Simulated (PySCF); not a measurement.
# C3H7ClGe: core binding energies at several levels of theory, part 2 of 3

PySCF 2.14.0. Atoms count from 0. The steps go on from the part before.

## 6. X-ray photoelectron lines: PBE, X2C

The job: settings as JSON, then the geometry in Å.

```
{"job": {"kind": "xps", "xc": "PBE"}, "charge": 0, "multiplicity": 1}
C     -2.536635    -1.655251    -1.657756
C     -2.329565    -2.266973    -0.489587
C     -1.343432    -3.358284    -0.282130
Cl    -2.130277    -4.782345     0.510004
Ge     0.159276    -2.805181     0.883029
H     -2.006118    -1.964616    -2.563945
H     -3.237791    -0.821993    -1.747312
H     -2.878721    -1.944237     0.403254
H     -0.943113    -3.716221    -1.241801
H      0.924277    -1.654863     0.199804
H      1.088385    -4.009422     1.101257
H     -0.425906    -2.327018     2.221184
```

With the program's defaults for keys left out, this is: delta-SCF UKS PBE, pcX-2 on the ionised atom, pcseg-1 elsewhere, spin-free X2C.

The log of the run:

```text
ground state, core basis on atom 0 (C), 153 functions
  cycle   1  E = -2673.26327494  |g| = 3.98e-01
  cycle   2  E = -2673.21715691  |g| = 5.59e-01
  cycle   3  E = -2673.30441248  |g| = 1.04e-01
  cycle   4  E = -2673.30674461  |g| = 5.96e-02
  cycle   5  E = -2673.30767725  |g| = 1.45e-02
  cycle   6  E = -2673.30773260  |g| = 4.80e-03
  cycle   7  E = -2673.30773841  |g| = 1.35e-03
  cycle   8  E = -2673.30773936  |g| = 3.54e-04
  E(ground) = -2673.31158269 Eh
hole in C 1s of atom 0
  cycle   1  E = -2662.08843483  |g| = 1.52e+00
  cycle   2  E = -2659.98520593  |g| = 2.34e+00
  cycle   3  E = -2662.38008005  |g| = 6.63e-01
  cycle   4  E = -2662.55973916  |g| = 4.56e-01
  cycle   5  E = -2662.64872804  |g| = 1.84e-01
  cycle   6  E = -2662.66430721  |g| = 5.64e-02
  cycle   7  E = -2662.66592925  |g| = 1.83e-02
  cycle   8  E = -2662.66607879  |g| = 5.86e-03
  cycle   9  E = -2662.66610233  |g| = 8.32e-04
  cycle  10  E = -2662.66610314  |g| = 4.13e-04
  E(ion) = -2662.66993064 Eh   <S^2> = 0.7682   hole on atom = 1.000   binding energy = 289.574 eV
ground state, core basis on atom 1 (C), 153 functions
  cycle   1  E = -2673.30822014  |g| = 7.44e-02
  cycle   2  E = -2673.30751436  |g| = 5.62e-02
  cycle   3  E = -2673.30702283  |g| = 7.00e-02
  cycle   4  E = -2673.30834015  |g| = 7.23e-03
  cycle   5  E = -2673.30835202  |g| = 4.21e-04
  E(ground) = -2673.31225096 Eh
hole in C 1s of atom 1
  cycle   1  E = -2662.07576434  |g| = 1.53e+00
  cycle   2  E = -2659.36486316  |g| = 2.55e+00
  cycle   3  E = -2662.27470830  |g| = 7.17e-01
  cycle   4  E = -2662.44693226  |g| = 6.00e-01
  cycle   5  E = -2662.62722175  |g| = 1.83e-01
  cycle   6  E = -2662.63915969  |g| = 1.09e-01
  cycle   7  E = -2662.64540788  |g| = 2.62e-02
  cycle   8  E = -2662.64574332  |g| = 6.83e-03
  cycle   9  E = -2662.64577724  |g| = 1.65e-03
  cycle  10  E = -2662.64578120  |g| = 9.31e-04
  cycle  11  E = -2662.64578326  |g| = 3.78e-04
  E(ion) = -2662.64968787 Eh   <S^2> = 0.7743   hole on atom = 1.000   binding energy = 290.143 eV
ground state, core basis on atom 2 (C), 153 functions
  cycle   1  E = -2673.30887369  |g| = 7.44e-02
  cycle   2  E = -2673.30851298  |g| = 4.43e-02
  cycle   3  E = -2673.30837593  |g| = 4.98e-02
  cycle   4  E = -2673.30899055  |g| = 8.30e-03
  cycle   5  E = -2673.30900804  |g| = 1.78e-03
  cycle   6  E = -2673.30901058  |g| = 3.43e-04
  E(ground) = -2673.31272552 Eh
hole in C 1s of atom 2
  cycle   1  E = -2662.02934342  |g| = 1.54e+00
  cycle   2  E = -2659.91185699  |g| = 2.59e+00
  cycle   3  E = -2662.46685892  |g| = 5.36e-01
  cycle   4  E = -2662.47491719  |g| = 4.90e-01
  cycle   5  E = -2662.60299786  |g| = 1.52e-01
  cycle   6  E = -2662.61451179  |g| = 2.33e-02
  cycle   7  E = -2662.61482582  |g| = 7.21e-03
  cycle   8  E = -2662.61486043  |g| = 2.99e-03
  cycle   9  E = -2662.61486600  |g| = 9.29e-04
  cycle  10  E = -2662.61486333  |g| = 3.99e-04
  E(ion) = -2662.61854738 Eh   <S^2> = 0.7650   hole on atom = 1.000   binding energy = 291.003 eV
ground state, core basis on atom 3 (Cl), 164 functions
  cycle   1  E = -2673.49431346  |g| = 4.15e-01
  cycle   2  E = -2673.49411904  |g| = 6.66e-02
  cycle   3  E = -2673.49286489  |g| = 8.93e-02
  cycle   4  E = -2673.49457135  |g| = 2.43e-02
  cycle   5  E = -2673.49470430  |g| = 8.23e-03
  cycle   6  E = -2673.49472312  |g| = 2.23e-03
  cycle   7  E = -2673.49472494  |g| = 2.64e-04
  E(ground) = -2673.49838371 Eh
hole in Cl 1s of atom 3
  cycle   1  E = -2568.45634627  |g| = 5.56e+00
  cycle   2  E = -2567.90603013  |g| = 2.64e+00
  cycle   3  E = -2565.17765371  |g| = 2.37e+00
  cycle   4  E = -2569.55611753  |g| = 4.94e-01
  cycle   5  E = -2569.66827272  |g| = 3.04e-01
  cycle   6  E = -2569.71804595  |g| = 9.76e-02
  cycle   7  E = -2569.72239052  |g| = 4.35e-02
  cycle   8  E = -2569.72331461  |g| = 9.97e-03
  cycle   9  E = -2569.72332919  |g| = 8.52e-03
  cycle  10  E = -2569.72336881  |g| = 1.61e-03
  cycle  11  E = -2569.72337035  |g| = 2.12e-04
  E(ion) = -2569.72707200 Eh   <S^2> = 0.7511   hole on atom = 1.000   binding energy = 2823.761 eV
hole in Cl 2p of atom 3
  cycle   1  E = -2665.47340927  |g| = 1.67e+00
  cycle   2  E = -2664.53638490  |g| = 1.76e+00
  cycle   3  E = -2665.44265164  |g| = 9.16e-01
  cycle   4  E = -2665.91774398  |g| = 2.37e-01
  cycle   5  E = -2665.90999143  |g| = 2.67e-01
  cycle   6  E = -2665.94651992  |g| = 6.58e-02
  cycle   7  E = -2665.94895423  |g| = 1.09e-02
  cycle   8  E = -2665.94900865  |g| = 4.11e-03
  cycle   9  E = -2665.94901650  |g| = 1.24e-03
  cycle  10  E = -2665.94901779  |g| = 2.13e-04
  E(ion) = -2665.95270679 Eh   <S^2> = 0.7524   hole on atom = 1.001   binding energy = 205.328 eV
  2p3/2 = 204.574 eV   2p1/2 = 206.246 eV
```

Wall time 24 s (1 thread of Arm Neoverse V1, shared host); peak memory 0.54 GiB.

Binding energies by hole, beside the orbital energy of the ground state; the difference holds orbital relaxation and, for a density functional, its self-interaction error:

| hole | stands for | environment | ΔSCF (eV; 2p as the shell's mean) | −ε (eV) | ⟨S²⟩ |
| --- | --- | --- | --- | --- | --- |
| C1s on C0 | C0 | terminal =CH2 carbon | 289.57 | 269.4 | 0.768 |
| C1s on C1 | C1 | alkene CH | 290.14 | 269.8 | 0.774 |
| C1s on C2 | C2 | allylic sp3 CH bonded to Cl and Ge | 291.00 | 271.1 | 0.765 |
| Cl1s on Cl3 | Cl3 | chlorine bonded to C | 2823.76 | 2748.3 | 0.751 |
| Cl2p on Cl3 | Cl3 | chlorine bonded to C | 205.13 | 190.1 | 0.752 |

With the spin-orbit splitting: Cl3 2p3/2 204.57, 2p1/2 206.25 eV. The table gives each 2p level as the mean over the whole 2p shell (two parts 2p3/2, one part 2p1/2), which differs a little from the single hole in the log.

## 7. Core-electron binding energies: HF, X2C

The job, as its differences from that of step 6:

```diff
@@ -1,2 +1,2 @@
-{"job": {"kind": "xps", "xc": "PBE"}, "charge": 0, "multiplicity": 1}
+{"job": {"kind": "xps", "xc": "HF"}, "charge": 0, "multiplicity": 1}
 C     -2.536635    -1.655251    -1.657756
```

Method: delta-SCF UKS HF, pcX-2 on the ionised atom, pcseg-1 elsewhere, spin-free X2C.

The log of the run:

```text
ground state, core basis on atom 0 (C), 153 functions
  cycle   1  E = -2670.63583671  |g| = 4.65e-01
  cycle   2  E = -2670.69957938  |g| = 2.65e-01
  cycle   3  E = -2670.71763398  |g| = 6.07e-02
  cycle   4  E = -2670.71922210  |g| = 1.57e-02
  cycle   5  E = -2670.71929770  |g| = 3.63e-03
  cycle   6  E = -2670.71930545  |g| = 1.20e-03
  cycle   7  E = -2670.71930644  |g| = 3.90e-04
  E(ground) = -2670.71930644 Eh
hole in C 1s of atom 0
  cycle   1  E = -2659.47009560  |g| = 1.49e+00
  cycle   2  E = -2659.80034688  |g| = 8.56e-01
  cycle   3  E = -2660.04241219  |g| = 1.19e-01
  cycle   4  E = -2660.04986169  |g| = 3.95e-02
  cycle   5  E = -2660.05115042  |g| = 2.17e-02
  cycle   6  E = -2660.05231490  |g| = 1.35e-02
  cycle   7  E = -2660.05291771  |g| = 9.69e-03
  cycle   8  E = -2660.05338835  |g| = 6.77e-03
  cycle   9  E = -2660.05369729  |g| = 2.74e-03
  cycle  10  E = -2660.05374424  |g| = 1.10e-03
  cycle  11  E = -2660.05374893  |g| = 4.73e-04
  E(ion) = -2660.05374893 Eh   <S^2> = 0.8724   hole on atom = 1.000   binding energy = 290.225 eV
ground state, core basis on atom 1 (C), 153 functions
  cycle   1  E = -2670.72116787  |g| = 2.68e-02
  cycle   2  E = -2670.72123963  |g| = 6.28e-03
  cycle   3  E = -2670.72124716  |g| = 3.76e-03
  cycle   4  E = -2670.72125059  |g| = 3.98e-04
  E(ground) = -2670.72125059 Eh
hole in C 1s of atom 1
  cycle   1  E = -2659.45966156  |g| = 1.50e+00
  cycle   2  E = -2659.74884057  |g| = 9.05e-01
  cycle   3  E = -2660.02326252  |g| = 1.41e-01
  cycle   4  E = -2660.03295680  |g| = 4.13e-02
  cycle   5  E = -2660.03439574  |g| = 2.35e-02
  cycle   6  E = -2660.03584900  |g| = 1.84e-02
  cycle   7  E = -2660.03722802  |g| = 1.53e-02
  cycle   8  E = -2660.03882998  |g| = 1.24e-02
  cycle   9  E = -2660.04037324  |g| = 5.20e-03
  cycle  10  E = -2660.04054744  |g| = 1.67e-03
  cycle  11  E = -2660.04055547  |g| = 5.76e-04
  cycle  12  E = -2660.04055644  |g| = 3.14e-04
  E(ion) = -2660.04055644 Eh   <S^2> = 1.0322   hole on atom = 1.000   binding energy = 290.636 eV
ground state, core basis on atom 2 (C), 153 functions
  cycle   1  E = -2670.72483436  |g| = 3.28e-02
  cycle   2  E = -2670.72500273  |g| = 7.68e-03
  cycle   3  E = -2670.72501692  |g| = 3.72e-03
  cycle   4  E = -2670.72502074  |g| = 7.11e-04
  cycle   5  E = -2670.72502097  |g| = 2.72e-04
  E(ground) = -2670.72502097 Eh
hole in C 1s of atom 2
  cycle   1  E = -2659.41646342  |g| = 1.50e+00
  cycle   2  E = -2659.63768047  |g| = 1.00e+00
  cycle   3  E = -2659.98994531  |g| = 1.58e-01
  cycle   4  E = -2660.00185078  |g| = 3.55e-02
  cycle   5  E = -2660.00290699  |g| = 1.94e-02
  cycle   6  E = -2660.00356519  |g| = 1.35e-02
  cycle   7  E = -2660.00420109  |g| = 7.80e-03
  cycle   8  E = -2660.00450316  |g| = 4.39e-03
  cycle   9  E = -2660.00460543  |g| = 3.15e-03
  cycle  10  E = -2660.00466786  |g| = 2.60e-03
  cycle  11  E = -2660.00470955  |g| = 2.45e-03
  cycle  12  E = -2660.00475210  |g| = 2.38e-03
  cycle  13  E = -2660.00486094  |g| = 2.16e-03
  cycle  14  E = -2660.00510753  |g| = 1.57e-03
  cycle  15  E = -2660.00510273  |g| = 6.73e-04
  cycle  16  E = -2660.00511102  |g| = 2.37e-04
  E(ion) = -2660.00511102 Eh   <S^2> = 0.9083   hole on atom = 1.000   binding energy = 291.704 eV
ground state, core basis on atom 3 (Cl), 164 functions
  cycle   1  E = -2670.90286257  |g| = 1.17e-01
  cycle   2  E = -2670.90310046  |g| = 1.39e-02
  cycle   3  E = -2670.90312212  |g| = 5.99e-03
  cycle   4  E = -2670.90313034  |g| = 1.57e-03
  cycle   5  E = -2670.90313126  |g| = 5.21e-04
  cycle   6  E = -2670.90313146  |g| = 1.57e-04
  E(ground) = -2670.90313146 Eh
hole in Cl 1s of atom 3
  cycle   1  E = -2565.70171534  |g| = 5.42e+00
  cycle   2  E = -2566.79782299  |g| = 1.17e+00
  cycle   3  E = -2566.92873501  |g| = 1.23e-01
  cycle   4  E = -2566.93272554  |g| = 2.33e-02
  cycle   5  E = -2566.93301347  |g| = 6.09e-03
  cycle   6  E = -2566.93306504  |g| = 2.48e-03
  cycle   7  E = -2566.93307493  |g| = 9.42e-04
  cycle   8  E = -2566.93307731  |g| = 6.45e-04
  cycle   9  E = -2566.93307882  |g| = 5.53e-04
  cycle  10  E = -2566.93308021  |g| = 5.13e-04
  cycle  11  E = -2566.93308180  |g| = 4.93e-04
  E(ion) = -2566.93308180 Eh   <S^2> = 0.7534   hole on atom = 1.000   binding energy = 2829.169 eV
hole in Cl 2p of atom 3
  cycle   1  E = -2662.88382217  |g| = 1.63e+00
  cycle   2  E = -2663.28787830  |g| = 5.78e-01
  cycle   3  E = -2663.34581698  |g| = 3.78e-02
  cycle   4  E = -2663.34696708  |g| = 1.71e-02
  cycle   5  E = -2663.34724596  |g| = 7.76e-03
  cycle   6  E = -2663.34736588  |g| = 3.73e-03
  cycle   7  E = -2663.34739521  |g| = 2.25e-03
  cycle   8  E = -2663.34741100  |g| = 1.72e-03
  cycle   9  E = -2663.34742467  |g| = 1.52e-03
  cycle  10  E = -2663.34743709  |g| = 1.45e-03
  cycle  11  E = -2663.34746013  |g| = 1.37e-03
  cycle  12  E = -2663.34753180  |g| = 1.04e-03
  cycle  13  E = -2663.34758458  |g| = 5.54e-04
  cycle  14  E = -2663.34758660  |g| = 3.01e-04
  E(ion) = -2663.34758660 Eh   <S^2> = 0.7940   hole on atom = 1.001   binding energy = 205.597 eV
  2p3/2 = 205.035 eV   2p1/2 = 206.641 eV
```

It took 41 s on 1 thread of Arm Neoverse V1, shared host; peak memory 0.64 GiB.

The holes in one table. −ε is the ground-state orbital energy:

| hole | stands for | environment | ΔSCF (eV; 2p as the shell's mean) | −ε (eV) | ⟨S²⟩ |
| --- | --- | --- | --- | --- | --- |
| C1s on C0 | C0 | terminal =CH2 carbon | 290.22 (doubtful) | 306.1 | 0.872 |
| C1s on C1 | C1 | alkene CH | 290.64 (doubtful) | 306.4 | 1.032 |
| C1s on C2 | C2 | allylic sp3 CH bonded to Cl and Ge | 291.70 (doubtful) | 307.7 | 0.908 |
| Cl1s on Cl3 | Cl3 | chlorine bonded to C | 2829.17 | 2862.7 | 0.753 |
| Cl2p on Cl3 | Cl3 | chlorine bonded to C | 205.57 | 218.2 | 0.794 |

Doubtful: the ion did not converge, its hole moved, or its ⟨S²⟩ is well above 0.75.

With the spin-orbit splitting: Cl3 2p3/2 205.04, 2p1/2 206.64 eV. The table gives each 2p level as the mean over the whole 2p shell (two parts 2p3/2, one part 2p1/2), which differs a little from the single hole in the log.

## 8. X-ray photoelectron lines: SCAN, X2C

The job, as its differences from that of step 7:

```diff
@@ -1,2 +1,2 @@
-{"job": {"kind": "xps", "xc": "HF"}, "charge": 0, "multiplicity": 1}
+{"job": {"kind": "xps", "basis": "pcX-1"}, "charge": 0, "multiplicity": 1}
 C     -2.536635    -1.655251    -1.657756
```

Method: delta-SCF UKS SCAN, pcX-1 on the ionised atom, pcseg-1 elsewhere, spin-free X2C.

The log of the run:

```text
ground state, core basis on atom 0 (C), 132 functions
  cycle   1  E = -2673.86124016  |g| = 3.55e-01
  cycle   2  E = -2673.84931535  |g| = 4.07e-01
  cycle   3  E = -2673.89515562  |g| = 6.00e-02
  cycle   4  E = -2673.89570723  |g| = 4.41e-02
  cycle   5  E = -2673.89623265  |g| = 1.04e-02
  cycle   6  E = -2673.89626368  |g| = 3.15e-03
  cycle   7  E = -2673.89626629  |g| = 1.00e-03
  cycle   8  E = -2673.89626777  |g| = 2.74e-04
  E(ground) = -2674.03614207 Eh
hole in C 1s of atom 0
  cycle   1  E = -2662.64249241  |g| = 1.50e+00
  cycle   2  E = -2661.13928659  |g| = 2.05e+00
  cycle   3  E = -2663.00568210  |g| = 5.83e-01
  cycle   4  E = -2663.16861421  |g| = 3.24e-01
  cycle   5  E = -2663.21279430  |g| = 1.52e-01
  cycle   6  E = -2663.22338115  |g| = 4.16e-02
  cycle   7  E = -2663.22431332  |g| = 1.15e-02
  cycle   8  E = -2663.22438628  |g| = 5.19e-03
  cycle   9  E = -2663.22441042  |g| = 1.99e-03
  cycle  10  E = -2663.22441982  |g| = 1.04e-03
  cycle  11  E = -2663.22442029  |g| = 4.55e-04
  E(ion) = -2663.36278485 Eh   <S^2> = 0.7830   hole on atom = 1.000   binding energy = 290.437 eV
ground state, core basis on atom 1 (C), 132 functions
  cycle   1  E = -2673.89572448  |g| = 6.06e-02
  cycle   2  E = -2673.89219212  |g| = 1.28e-01
  cycle   3  E = -2673.89660441  |g| = 9.19e-03
  cycle   4  E = -2673.89662097  |g| = 5.97e-03
  cycle   5  E = -2673.89663149  |g| = 1.18e-03
  cycle   6  E = -2673.89663021  |g| = 2.10e-04
  E(ground) = -2674.03671295 Eh
hole in C 1s of atom 1
  cycle   1  E = -2662.62857003  |g| = 1.51e+00
  cycle   2  E = -2660.60527155  |g| = 2.26e+00
  cycle   3  E = -2662.91486340  |g| = 6.36e-01
  cycle   4  E = -2663.09006701  |g| = 4.57e-01
  cycle   5  E = -2663.19007896  |g| = 1.64e-01
  cycle   6  E = -2663.20204830  |g| = 6.31e-02
  cycle   7  E = -2663.20430411  |g| = 1.75e-02
  cycle   8  E = -2663.20455697  |g| = 7.65e-03
  cycle   9  E = -2663.20468723  |g| = 4.97e-03
  cycle  10  E = -2663.20477625  |g| = 3.98e-03
  cycle  11  E = -2663.20482999  |g| = 2.58e-03
  cycle  12  E = -2663.20485205  |g| = 1.00e-03
  cycle  13  E = -2663.20484957  |g| = 4.52e-04
  E(ion) = -2663.34288182 Eh   <S^2> = 0.8268   hole on atom = 1.000   binding energy = 290.994 eV
ground state, core basis on atom 2 (C), 132 functions
  cycle   1  E = -2673.89598529  |g| = 4.81e-02
  cycle   2  E = -2673.89501020  |g| = 7.61e-02
  cycle   3  E = -2673.89647386  |g| = 1.12e-02
  cycle   4  E = -2673.89649887  |g| = 6.71e-03
  cycle   5  E = -2673.89650831  |g| = 1.81e-03
  cycle   6  E = -2673.89650699  |g| = 3.99e-04
  E(ground) = -2674.03561031 Eh
hole in C 1s of atom 2
  cycle   1  E = -2662.58181852  |g| = 1.52e+00
  cycle   2  E = -2661.12355119  |g| = 2.25e+00
  cycle   3  E = -2663.03152750  |g| = 5.27e-01
  cycle   4  E = -2663.10536063  |g| = 3.39e-01
  cycle   5  E = -2663.16293887  |g| = 1.24e-01
  cycle   6  E = -2663.17089040  |g| = 2.53e-02
  cycle   7  E = -2663.17129332  |g| = 8.73e-03
  cycle   8  E = -2663.17134724  |g| = 4.87e-03
  cycle   9  E = -2663.17137596  |g| = 2.17e-03
  cycle  10  E = -2663.17138717  |g| = 1.50e-03
  cycle  11  E = -2663.17139573  |g| = 1.11e-03
  cycle  12  E = -2663.17140276  |g| = 8.41e-04
  cycle  13  E = -2663.17140924  |g| = 5.75e-04
  cycle  14  E = -2663.17141461  |g| = 3.02e-04
  E(ion) = -2663.30742945 Eh   <S^2> = 0.7845   hole on atom = 1.000   binding energy = 291.929 eV
ground state, core basis on atom 3 (Cl), 144 functions
  cycle   1  E = -2674.07404747  |g| = 3.16e-01
  cycle   2  E = -2674.07385033  |g| = 5.37e-02
  cycle   3  E = -2674.07271150  |g| = 7.90e-02
  cycle   4  E = -2674.07434544  |g| = 1.63e-02
  cycle   5  E = -2674.07439753  |g| = 6.15e-03
  cycle   6  E = -2674.07440822  |g| = 1.05e-03
  cycle   7  E = -2674.07440577  |g| = 1.82e-04
  E(ground) = -2674.20091242 Eh
hole in Cl 1s of atom 3
  cycle   1  E = -2568.88060553  |g| = 5.47e+00
  cycle   2  E = -2568.97981170  |g| = 2.26e+00
  cycle   3  E = -2568.76877061  |g| = 1.52e+00
  cycle   4  E = -2570.04566967  |g| = 3.80e-01
  cycle   5  E = -2570.07052453  |g| = 3.28e-01
  cycle   6  E = -2570.12628311  |g| = 1.04e-01
  cycle   7  E = -2570.13171776  |g| = 2.28e-02
  cycle   8  E = -2570.13201067  |g| = 7.02e-03
  cycle   9  E = -2570.13204044  |g| = 2.10e-03
  cycle  10  E = -2570.13204427  |g| = 8.91e-04
  cycle  11  E = -2570.13204556  |g| = 5.20e-04
  cycle  12  E = -2570.13204587  |g| = 3.68e-04
  E(ion) = -2570.26656706 Eh   <S^2> = 0.7530   hole on atom = 1.000   binding energy = 2828.198 eV
hole in Cl 2p of atom 3
  cycle   1  E = -2666.01370782  |g| = 1.70e+00
  cycle   2  E = -2665.66086313  |g| = 1.43e+00
  cycle   3  E = -2666.17656555  |g| = 7.10e-01
  cycle   4  E = -2666.46244075  |g| = 1.97e-01
  cycle   5  E = -2666.46934188  |g| = 1.57e-01
  cycle   6  E = -2666.48297806  |g| = 3.09e-02
  cycle   7  E = -2666.48346980  |g| = 6.35e-03
  cycle   8  E = -2666.48348746  |g| = 3.32e-03
  cycle   9  E = -2666.48349279  |g| = 9.47e-04
  cycle  10  E = -2666.48349322  |g| = 4.71e-04
  E(ion) = -2666.61904704 Eh   <S^2> = 0.7523   hole on atom = 1.001   binding energy = 206.313 eV
  2p3/2 = 205.701 eV   2p1/2 = 207.344 eV
```

Run time: 33 s. Hardware: 1 thread of Arm Neoverse V1, shared host; peak memory 0.46 GiB.

The holes in one table. −ε is the ground-state orbital energy:

| hole | stands for | environment | ΔSCF (eV; 2p as the shell's mean) | −ε (eV) | ⟨S²⟩ |
| --- | --- | --- | --- | --- | --- |
| C1s on C0 | C0 | terminal =CH2 carbon | 290.44 | 273.9 | 0.783 |
| C1s on C1 | C1 | alkene CH | 290.99 | 274.2 | 0.827 |
| C1s on C2 | C2 | allylic sp3 CH bonded to Cl and Ge | 291.93 | 275.5 | 0.784 |
| Cl1s on Cl3 | Cl3 | chlorine bonded to C | 2828.20 | 2763.5 | 0.753 |
| Cl2p on Cl3 | Cl3 | chlorine bonded to C | 206.25 | 193.3 | 0.752 |

With the spin-orbit splitting: Cl3 2p3/2 205.70, 2p1/2 207.34 eV. The table gives each 2p level as the mean over the whole 2p shell (two parts 2p3/2, one part 2p1/2), which differs a little from the single hole in the log.

[end of part 2 of 3]
